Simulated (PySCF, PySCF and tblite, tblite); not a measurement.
# C6H12Se: telling isomers apart by computed NMR, part 3 of 4

PySCF and tblite. Atoms count from 0.

## (9) Couplings, isomer B, conformer 1: B3LYP/6-31G*+pcJ-1

The job: settings as JSON, then the geometry in Å.

```
{"job": {"xc": "B3LYP", "basis": {"default": "6-31G*", "H": "pcJ-1"}, "nuclei": ["H", "F", "P", "Si", "B"], "kind": "j"}, "charge": 0, "multiplicity": 1}
C      2.630612     0.341905     0.650253
C      1.332466     0.518599    -0.111888
C      0.831157    -0.754922    -0.778881
C     -0.637022    -0.559706    -1.130498
C     -1.383056    -0.181564     0.141713
C     -2.746502     0.432275    -0.106141
Se    -0.161688     1.088555     1.094121
H      2.925402     1.275059     1.126724
H      2.519856    -0.418521     1.420855
H      3.422622     0.034713    -0.031566
H      1.435307     1.318992    -0.851869
H      0.931733    -1.593362    -0.085114
H      1.427519    -0.972308    -1.667333
H     -0.732922     0.246246    -1.862423
H     -1.066709    -1.466286    -1.561401
H     -1.475228    -1.051291     0.800400
H     -3.386963    -0.281742    -0.622429
H     -3.220384     0.706050     0.834701
H     -2.656004     1.326559    -0.719659
```

Log:

```text
coarse grid: 68080 points
cycle   1  E = -2637.1231071764  dE = -2.896e-01  |g| = 4.618e-01  |ddm| = 3.638e+00
cycle   2  E = -2637.1123821362  dE =  1.073e-02  |g| = 5.064e-01  |ddm| = 9.630e-01
cycle   3  E = -2637.1803706235  dE = -6.799e-02  |g| = 6.797e-02  |ddm| = 5.164e-01
cycle   4  E = -2637.1814205089  dE = -1.050e-03  |g| = 3.579e-02  |ddm| = 1.340e-01
cycle   5  E = -2637.1817580958  dE = -3.376e-04  |g| = 6.573e-03  |ddm| = 4.044e-02
cycle   6  E = -2637.1817638515  dE = -5.756e-06  |g| = 7.847e-04  |ddm| = 4.631e-03
final grid: 144792 points
cycle   7  E = -2637.1817489477  dE = -1.085e-07  |g| = 7.802e-04  |ddm| = 3.305e-03
cycle   8  E = -2637.1817488333  dE =  1.145e-07  |g| = 1.035e-03  |ddm| = 2.733e-03
cycle   9  E = -2637.1817491413  dE = -3.081e-07  |g| = 1.471e-04  |ddm| = 1.503e-03
cycle  10  E = -2637.1817491456  dE = -4.232e-09  |g| = 3.285e-05  |ddm| = 1.593e-04
cycle  11  E = -2637.1817491458  dE = -2.665e-10  |g| = 3.665e-06  |ddm| = 3.515e-05
converged SCF energy = -2637.1817491458

Indirect spin-spin couplings (Hz)
  i      j    bonds     total        FC       PSO       DSO        SD
  7 H    8 H    2    -13.512   -13.482     2.044    -2.074         -
  7 H    9 H    2    -14.012   -13.819     2.131    -2.325         -
  7 H   10 H    3      4.557     4.099     0.181     0.276         -
  7 H   11 H    4     -0.248     0.050     0.985    -1.283         -
  7 H   12 H    4     -0.928    -0.604     1.012    -1.335         -
  7 H   13 H    5     -0.483    -0.110     0.645    -1.018         -
  7 H   15 H    5     -0.721    -0.009     0.593    -1.304         -
  7 H   16 H    6     -0.490     0.038     0.617    -1.145         -
  7 H   17 H    6     -0.713    -0.015     0.433    -1.131         -
  7 H   18 H    6     -0.583    -0.003     0.371    -0.951         -
  8 H    9 H    2    -13.354   -13.169     2.060    -2.245         -
  8 H   10 H    3     13.612    14.187     1.796    -2.371         -
  8 H   11 H    4      0.551    -0.341    -1.217     2.109         -
  8 H   12 H    4     -0.305    -0.251     0.561    -0.615         -
  8 H   13 H    5     -0.264     0.151     0.826    -1.241         -
  8 H   14 H    5     -0.294    -0.072     0.600    -0.821         -
  8 H   16 H    6     -0.354     0.046     0.504    -0.904         -
  8 H   17 H    6     -0.582    -0.003     0.371    -0.950         -
  8 H   18 H    6     -0.632     0.008     0.532    -1.172         -
  9 H   10 H    3      3.402     3.085     0.308     0.008         -
  9 H   14 H    5     -0.230    -0.012     0.672    -0.890         -
  9 H   15 H    5     -0.417    -0.052     0.601    -0.967         -
  9 H   16 H    6      0.235     0.578     0.585    -0.928         -
  9 H   17 H    6     -0.490     0.038     0.617    -1.145         -
  9 H   18 H    6     -0.354     0.046     0.504    -0.905         -
 10 H   11 H    3     11.950    12.505     1.693    -2.248         -
 10 H   12 H    3      5.655     5.131    -0.024     0.548         -
 10 H   13 H    4      0.676    -0.230    -1.043     1.949         -
 10 H   14 H    4     -0.755    -0.471     1.006    -1.290         -
 10 H   15 H    4     -0.695     0.173     1.063    -1.931         -
 10 H   16 H    5     -0.417    -0.052     0.602    -0.967         -
 10 H   17 H    5     -0.721    -0.009     0.594    -1.305         -
 11 H   12 H    2    -12.640   -12.682     1.697    -1.655         -
 11 H   13 H    3     13.842    14.443     1.752    -2.354         -
 11 H   14 H    3      4.522     4.263     0.124     0.135         -
 11 H   15 H    4      0.678    -0.229    -1.044     1.950         -
 11 H   17 H    5     -0.482    -0.110     0.645    -1.017         -
 11 H   18 H    5     -0.264     0.151     0.826    -1.241         -
 12 H   13 H    3      4.520     4.261     0.124     0.135         -
 12 H   14 H    3      2.012     1.933     0.311    -0.232         -
 12 H   15 H    4     -0.753    -0.470     1.006    -1.290         -
 12 H   16 H    5     -0.230    -0.012     0.672    -0.890         -
 12 H   18 H    5     -0.294    -0.073     0.600    -0.822         -
 13 H   14 H    2    -12.645   -12.687     1.697    -1.655         -
 13 H   15 H    3     11.958    12.513     1.693    -2.248         -
 13 H   17 H    4     -0.247     0.051     0.985    -1.283         -
 13 H   18 H    4      0.555    -0.337    -1.216     2.109         -
 14 H   15 H    3      5.649     5.126    -0.024     0.546         -
 14 H   17 H    4     -0.928    -0.605     1.012    -1.335         -
 14 H   18 H    4     -0.304    -0.251     0.561    -0.614         -
 15 H   16 H    3      3.399     3.083     0.308     0.008         -
 15 H   17 H    3      4.560     4.102     0.180     0.277         -
 15 H   18 H    3     13.602    14.177     1.796    -2.371         -
 16 H   17 H    2    -14.026   -13.833     2.130    -2.323         -
 16 H   18 H    2    -13.346   -13.160     2.060    -2.245         -
 17 H   18 H    2    -13.504   -13.473     2.044    -2.075         -
```

Wall time 48 s (1 thread of Arm Neoverse V2, shared host).

In short: HOMO -5.55 eV, LUMO 0.08 eV; dipole 2.00 D.

## (10) Couplings, isomer B, conformer 2: B3LYP/6-31G*+pcJ-1

The job: settings as JSON, then the geometry in Å.

```
{"job": {"xc": "B3LYP", "basis": {"default": "6-31G*", "H": "pcJ-1"}, "nuclei": ["H", "F", "P", "Si", "B"], "kind": "j"}, "charge": 0, "multiplicity": 1}
C      2.522598    -0.091657     0.266025
C      1.316289    -0.113758    -0.657081
C      0.236828    -1.102536    -0.230584
C     -0.617103    -0.458260     0.857029
C     -1.130787     0.883928     0.347633
C     -2.359055     0.770002    -0.539045
Se     0.403954     1.666178    -0.668229
H      3.227866     0.673122    -0.053617
H      2.227059     0.124733     1.289946
H      3.026424    -1.057300     0.245426
H      1.643161    -0.302558    -1.683250
H      0.696253    -2.024618     0.130420
H     -0.393250    -1.351839    -1.086747
H     -1.456763    -1.102186     1.125100
H     -0.009423    -0.304893     1.751122
H     -1.338092     1.568115     1.174864
H     -3.195166     0.366533     0.030939
H     -2.641682     1.749480    -0.920054
H     -2.168916     0.116763    -1.387360
```

Log:

```text
coarse grid: 68080 points
cycle   1  E = -2637.1193280870  dE = -2.870e-01  |g| = 4.693e-01  |ddm| = 3.636e+00
cycle   2  E = -2637.1025761278  dE =  1.675e-02  |g| = 5.355e-01  |ddm| = 9.871e-01
cycle   3  E = -2637.1775793272  dE = -7.500e-02  |g| = 7.736e-02  |ddm| = 5.570e-01
cycle   4  E = -2637.1790241339  dE = -1.445e-03  |g| = 3.560e-02  |ddm| = 1.487e-01
cycle   5  E = -2637.1793506077  dE = -3.265e-04  |g| = 7.071e-03  |ddm| = 4.015e-02
cycle   6  E = -2637.1793579777  dE = -7.370e-06  |g| = 1.000e-03  |ddm| = 5.639e-03
final grid: 144792 points
cycle   7  E = -2637.1794440220  dE = -1.959e-07  |g| = 1.064e-03  |ddm| = 4.261e-03
cycle   8  E = -2637.1794438302  dE =  1.919e-07  |g| = 1.370e-03  |ddm| = 3.088e-03
cycle   9  E = -2637.1794443483  dE = -5.181e-07  |g| = 1.505e-04  |ddm| = 1.724e-03
cycle  10  E = -2637.1794443526  dE = -4.298e-09  |g| = 3.660e-05  |ddm| = 1.631e-04
cycle  11  E = -2637.1794443530  dE = -3.547e-10  |g| = 5.177e-06  |ddm| = 4.287e-05
converged SCF energy = -2637.1794443530

Indirect spin-spin couplings (Hz)
  i      j    bonds     total        FC       PSO       DSO        SD
  7 H    8 H    2    -14.013   -14.040     1.966    -1.939         -
  7 H    9 H    2    -13.730   -13.558     2.094    -2.266         -
  7 H   10 H    3      4.769     4.304     0.215     0.250         -
  7 H   12 H    4      1.114     1.573     1.161    -1.619         -
  7 H   13 H    5     -0.505    -0.024     1.009    -1.490         -
  7 H   14 H    5     -0.179    -0.098     0.436    -0.517         -
  7 H   15 H    5     -0.612     0.004     0.493    -1.108         -
  7 H   16 H    6     -0.444     0.077     0.692    -1.213         -
  7 H   17 H    6     -0.646     0.094     0.537    -1.278         -
  7 H   18 H    6     -0.577    -0.001     0.540    -1.116         -
  8 H    9 H    2    -12.916   -12.768     1.988    -2.136         -
  8 H   10 H    3     14.921    15.501     1.779    -2.358         -
  8 H   12 H    4     -0.876    -0.474     1.133    -1.535         -
  8 H   13 H    5     -0.159    -0.090     0.487    -0.557         -
  8 H   14 H    5      0.970    -0.265    -2.115     3.350         -
  8 H   16 H    6     -0.293    -0.011     0.491    -0.773         -
  8 H   17 H    6     -0.577    -0.001     0.540    -1.117         -
  8 H   18 H    6     -0.398     0.023     0.526    -0.948         -
  9 H   10 H    3      3.643     3.316     0.285     0.042         -
  9 H   11 H    4      0.423    -0.203    -1.034     1.660         -
  9 H   12 H    4     -0.323    -0.125     0.756    -0.954         -
  9 H   13 H    5     -0.214     0.007     0.675    -0.895         -
  9 H   14 H    5      0.193     0.053     0.023     0.117         -
  9 H   15 H    5     -0.318     0.137     0.737    -1.192         -
  9 H   17 H    6     -0.444     0.077     0.692    -1.213         -
  9 H   18 H    6     -0.293    -0.011     0.491    -0.772         -
 10 H   11 H    3      0.931     0.836     0.651    -0.556         -
 10 H   12 H    3      8.602     7.887    -0.340     1.056         -
 10 H   13 H    4     -0.236     0.183     1.193    -1.612         -
 10 H   14 H    4     -1.043    -0.554     1.151    -1.640         -
 10 H   15 H    4     -1.686    -0.484     1.165    -2.367         -
 10 H   16 H    5     -0.318     0.136     0.737    -1.191         -
 10 H   17 H    5     -0.610     0.004     0.492    -1.106         -
 11 H   12 H    2    -13.151   -13.202     1.676    -1.625         -
 11 H   13 H    3      1.753     1.657     0.281    -0.185         -
 11 H   14 H    3      5.453     5.159     0.035     0.260         -
 11 H   15 H    4     -0.242     0.177     1.193    -1.612         -
 11 H   16 H    5     -0.213     0.007     0.675    -0.895         -
 11 H   17 H    5     -0.504    -0.023     1.009    -1.490         -
 11 H   18 H    5     -0.157    -0.087     0.487    -0.557         -
 12 H   13 H    3      5.445     5.151     0.036     0.257         -
 12 H   14 H    3     14.944    15.544     1.744    -2.344         -
 12 H   15 H    4     -1.045    -0.556     1.151    -1.640         -
 12 H   16 H    5      0.193     0.053     0.023     0.117         -
 12 H   17 H    5     -0.176    -0.095     0.436    -0.517         -
 12 H   18 H    5      0.976    -0.258    -2.114     3.348         -
 13 H   14 H    2    -13.125   -13.174     1.677    -1.627         -
 13 H   15 H    3      0.936     0.839     0.650    -0.553         -
 13 H   16 H    4      0.426    -0.200    -1.035     1.661         -
 14 H   15 H    3      8.594     7.878    -0.339     1.055         -
 14 H   16 H    4     -0.321    -0.122     0.757    -0.955         -
 14 H   17 H    4      1.122     1.581     1.161    -1.620         -
 14 H   18 H    4     -0.875    -0.472     1.133    -1.535         -
 15 H   16 H    3      3.646     3.317     0.284     0.044         -
 15 H   17 H    3      4.761     4.297     0.216     0.248         -
 15 H   18 H    3     14.911    15.490     1.779    -2.359         -
 16 H   17 H    2    -13.755   -13.585     2.093    -2.264         -
 16 H   18 H    2    -12.918   -12.770     1.988    -2.136         -
 17 H   18 H    2    -14.007   -14.034     1.967    -1.940         -
```

It took 49 s on 1 thread of Arm Neoverse V2, shared host.

This run: HOMO -5.56 eV, LUMO 0.18 eV; dipole 1.94 D.

## (11) Averages, isomer B: properties at PBE0/pcSseg-1

The job: settings as JSON, then the geometry in Å.

```
{"job": {"study": "conf", "smiles": "C[C@H]1CC[C@H](C)[Se]1", "search": {"seed": 1267, "n_embed": 60, "ff_keep": 14, "window": 2.5, "nmax": 3, "temps": [250, 298.15, 350], "t_ref": 298.15, "order": 0.002}, "level": {"nmr": {"xc": "PBE0", "basis": "pcSseg-1"}, "j": {"xc": "B3LYP", "basis": {"default": "6-31G*", "H": "pcJ-1"}, "nuclei": ["H", "F", "P", "Si", "B"]}}, "kind": "conf"}, "charge": 0, "multiplicity": 1}
C      2.630612     0.341905     0.650253
C      1.332466     0.518599    -0.111888
C      0.831157    -0.754922    -0.778881
C     -0.637022    -0.559706    -1.130498
C     -1.383056    -0.181564     0.141713
C     -2.746502     0.432275    -0.106141
Se    -0.161688     1.088555     1.094121
H      2.925402     1.275059     1.126724
H      2.519856    -0.418521     1.420855
H      3.422622     0.034713    -0.031566
H      1.435307     1.318992    -0.851869
H      0.931733    -1.593362    -0.085114
H      1.427519    -0.972308    -1.667333
H     -0.732922     0.246246    -1.862423
H     -1.066709    -1.466286    -1.561401
H     -1.475228    -1.051291     0.800400
H     -3.386963    -0.281742    -0.622429
H     -3.220384     0.706050     0.834701
H     -2.656004     1.326559    -0.719659
```

Log:

```text
conformer  sym    E(xTB)   E(DFT)   G(298.15 K)  weight  dipole/D
    1     C2      0.000    0.000    0.000   0.6810    1.950
    2     C2      0.630    0.252    0.449   0.3190    1.921

mean shielding (ppm) by class
class atoms           250 K   298.15 K      350 K
  0 C  0,5          161.503    161.434    161.379
  1 C  1,4          133.593    133.668    133.726
  2 C  2,3          143.021    143.174    143.293
  3 Se 6           1333.603   1332.326   1331.326
  4 H  7,8,9         30.294     30.297     30.299
  5 H  10,15         27.814     27.822     27.828
  6 H  11,13         30.137     30.135     30.132
  7 H  12,14         29.604       29.6     29.597
```

The search (ETKDG and KDG, UFF, GFN2-xTB) embedded 60 structures, kept 2 distinct ones after the force field and 2 after xTB; 2 were carried on (window 2.5 kcal/mol at the search's own energies). Energies: PBE0/pcSseg-1 with D3(BJ).

Conformer by conformer (298 K):

```csv
no.,group,mirror pair,ΔE xTB,ΔE DFT,ΔG,weight (%),μ (D),"A, B, C (GHz)"
1,C2,no,0.00,0.00,0.00,68.1,1.95,"2.64, 1.60, 1.07"
2,C2,no,0.63,0.25,0.45,31.9,1.92,"2.33, 1.78, 1.17"
```

Energies in kcal/mol. ΔG holds xTB vibrations and rotation, symmetry numbers and mirror pairs.

Weights (%) by temperature:

```
no.  250 K  298 K  350 K
  1   70.4   68.1   66.3
  2   29.6   31.9   33.7
```

How the weights hang on the way they are made:

```
                      scheme    1   2  mean μ (D)
             DFT free energy   68  32        1.94
DFT energy, symmetry counted   60  40        1.94
            DFT energy alone   60  40        1.94
xTB energy, symmetry counted   74  26        1.94
             xTB free energy   80  20        1.94
       lowest conformer only  100   0        1.95
               equal weights   50  50        1.94
```

Shifts against references run at the same level (¹H TMS 31.72, ¹³C TMS 186.9, ⁷⁷Se Me2Se 1758 ppm of shielding), by class of atoms, at 298 K:

| atoms | environment | no. 1 | no. 2 | average |
| --- | --- | --- | --- | --- |
| C1, C4 | sp3 CH bonded to Se | 54.3 | 51.1 | 53.3 |
| C2, C3 | sp3 CH2 in a ring | 45.8 | 39.3 | 43.8 |
| C0, C5 | methyl carbon | 24.5 | 27.5 | 25.5 |
| H10, H15 | hydrogen on an sp3 CH bonded to Se | 4.00 | 3.67 | 3.89 |
| H12, H14 | hydrogen on an sp3 CH2 in a ring | 2.07 | 2.22 | 2.12 |
| H11, H13 | hydrogen on an sp3 CH2 in a ring | 1.54 | 1.66 | 1.58 |
| H7, H8, H9 and 3 more | hydrogen on a methyl carbon | 1.46 | 1.33 | 1.42 |
| Se6 | selenium bonded to 2 C, in a 5-membered ring | 409 | 463 | 426 |

Couplings (Hz, B3LYP/6-31G*+pcJ-1; one pair named for each class), from conformers that hold 100 % of the weight:

```csv
pair,bonds,no. 1,no. 2,average
H7–H8,2,-13.6,-13.6,-13.6
H11–H12,2,-12.6,-13.1,-12.8
H11–H13,3,13.8,1.8,10.0
H10–H11,3,11.9,0.9,8.4
H7–H10,3,7.2,7.8,7.4
H10–H12,3,5.7,8.6,6.6
H12–H14,3,2.0,14.9,6.1
H11–H14,3,4.5,5.5,4.8
H10–H15,4,-0.7,-1.7,-1.0
H10–H14,4,-0.8,-1.0,-0.8
```

Effective distances for nuclear Overhauser effects, ⟨r⁻⁶⟩^(−1/6) over all pairs of two classes (Å): H11···H12 1.95; H10···H12 2.68; H10···H11 2.83; H7···H10 2.90; H7···H11 3.13; H7···H12 3.27.

(Continued in part 4 of 4.)
